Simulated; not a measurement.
# The first electron to leave Md

One table from this session's results is given with a row withheld; the runs are named, their logs left out.

The numbers are computed with a radial shooting solver on a logarithmic mesh, Libxc functionals (scalar-relativistic Kohn-Sham, BLYP, spin-polarised, spherical densities, finite nucleus; open shells are filled with parallel spins first), except any that are marked as measured or tabulated.

5 further runs of the same task are left out: 5 set aside as unsound or not needed.

## The atom as given

```
element            : mendelevium (Z = 101)
charge             : 0
electrons          : 101
configuration      : [Rn] 5f13 7s2
nuclear rms radius : 5.8921 fm
```

The outer shells:

Md
```
[Rn] core
5f [↑↓][↑↓][↑↓][↑↓][↑↓][↑↓][↑ ]
7s [↑↓]
```

Set-up of the first run:

Settings of this run:

```text
Z 101
configuration [Rn] 5f13 7s2
relativity scalar-relativistic
functional b88,lyp
spin polarised
nucleus finite rms 5.8921 fm
c 137.035999084
```

Among the steps run: The parent, Md.

One table of the session follows, with a row left open; its other results are not shown here.

It belongs to the step «The parent, Md». From the orbitals of this run (lengths in bohr):

```
  level    <r>  outermost maximum (interpolated)  90 % within  nodes
  6s up  1.228                              1.12         1.75      5
6s down  1.230                              1.12         1.75      5
  6p up  1.587                              1.37         2.32      4
6p down  1.593                              1.37         2.33      4
  5f up      ?                                 ?            ?      ?
5f down  1.096                             0.804         1.78      1
  7s up  3.794                              3.13         5.68      6
7s down  3.810                              3.14         5.70      6
```

Q: Estimate the row for 5f up from the others.

**Answer.** <r>: 1.089; outermost maximum (interpolated): 0.804; 90 % within: 1.76; nodes: 1. In the column «<r>» it is the lowest.

To keep in mind: Open shells are spherical and high-spin; term and fine-structure splittings are not resolved.

Time and hardware: 8 timed runs behind this needed 0.26 to 3.4 s of wall time each (median 0.28 s), on one thread (processor not recorded).
